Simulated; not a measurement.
# Sc2FeS4: the cost of one run

Computed with an electronic-structure code (DFT PBE, scalar-relativistic, plane waves, PAW, unless a step's input says otherwise).

### Step 1. The system as given

The structure is cubic, space group Fd-3m (No. 227). The conventional cell has a = 10.490 Å, b = 10.490 Å, c = 10.490 Å, α = 90.00°, β = 90.00°, γ = 90.00°. Sc (site symmetry -3m) has 6 S at 2.59 Å as nearest neighbours. Fe (site symmetry -43m) has 4 S at 2.34 Å as nearest neighbours. S (site symmetry 3m) has 1 Fe at 2.34 Å and 3 Sc at 2.59 Å as nearest neighbours.

Structure file:

```
CELL_PARAMETERS angstrom
0.00000 5.24511 5.24511
5.24511 0.00000 5.24511
5.24511 5.24511 0.00000
ATOMIC_POSITIONS crystal
Sc 0.62500 0.62500 0.62500
Sc 0.12500 0.62500 0.62500
Sc 0.62500 0.62500 0.12500
Sc 0.62500 0.12500 0.62500
Fe 0.00000 0.00000 0.00000
Fe 0.25000 0.25000 0.25000
S 0.37854 0.37854 0.37854
S 0.38563 0.87146 0.87146
S 0.37854 0.37854 0.86437
S 0.87146 0.38563 0.87146
S 0.86437 0.37854 0.37854
S 0.87146 0.87146 0.87146
S 0.37854 0.86437 0.37854
S 0.87146 0.87146 0.38563
```

An earlier run at PBE left this cell at 20.614 Å³/atom and 0.01 GPa (4×4×4 mesh).

### Step 2. Antiferromagnetic, in the cell as typed

File input.yaml:

```yaml
crystal:
  lattice:
    - [0.0, 5.2451071005, 5.2451071005]
    - [5.2451071005, 0.0, 5.2451071005]
    - [5.2451071005, 5.2451071005, 0.0]
  atoms:
    - { symbol: Sc, position: [0.625, 0.625, 0.625] }
    - { symbol: Sc, position: [0.125, 0.625, 0.625] }
    - { symbol: Sc, position: [0.625, 0.625, 0.125] }
    - { symbol: Sc, position: [0.625, 0.125, 0.625] }
    - { symbol: Fe, position: [0.0, 0.0, 0.0], spin: 4.0 }
    - { symbol: Fe, position: [0.25, 0.25, 0.25], spin: -4.0 }
    - { symbol: S, position: [0.3785424229, 0.3785424229, 0.3785424229] }
    - { symbol: S, position: [0.3856272686, 0.8714575771, 0.8714575771] }
    - { symbol: S, position: [0.3785424229, 0.3785424229, 0.8643727314] }
    - { symbol: S, position: [0.8714575771, 0.3856272686, 0.8714575771] }
    - { symbol: S, position: [0.8643727314, 0.3785424229, 0.3785424229] }
    - { symbol: S, position: [0.8714575771, 0.8714575771, 0.8714575771] }
    - { symbol: S, position: [0.3785424229, 0.8643727314, 0.3785424229] }
    - { symbol: S, position: [0.8714575771, 0.8714575771, 0.3856272686] }
basis:
  ecutwfc: 420
  ecutrho_ratio: 4
kpoints:
  mp_grid: { grid: [4, 4, 4] }
hamiltonian:
  xc: pbe
scf:
  occupations: { method: gaussian, width: 0.05 }
  lower_state_search: "off"
output:
  forces: true
  stress: true
  eigenvalues: true
  populations: true
magnetization:
  spin_polarized: true
```

Run with:

```
> dft run input.yaml --threads 8 --pin off --max-ram 22528MiB --backend cpu --events-out ev --progress --plain --runs-dir out
```

Q: Estimate wall time and peak memory on 8 threads of Intel Xeon at 2.50GHz (Skylake/Cascade Lake), shared host.

About 22 s, with a peak of 1.3 GiB.
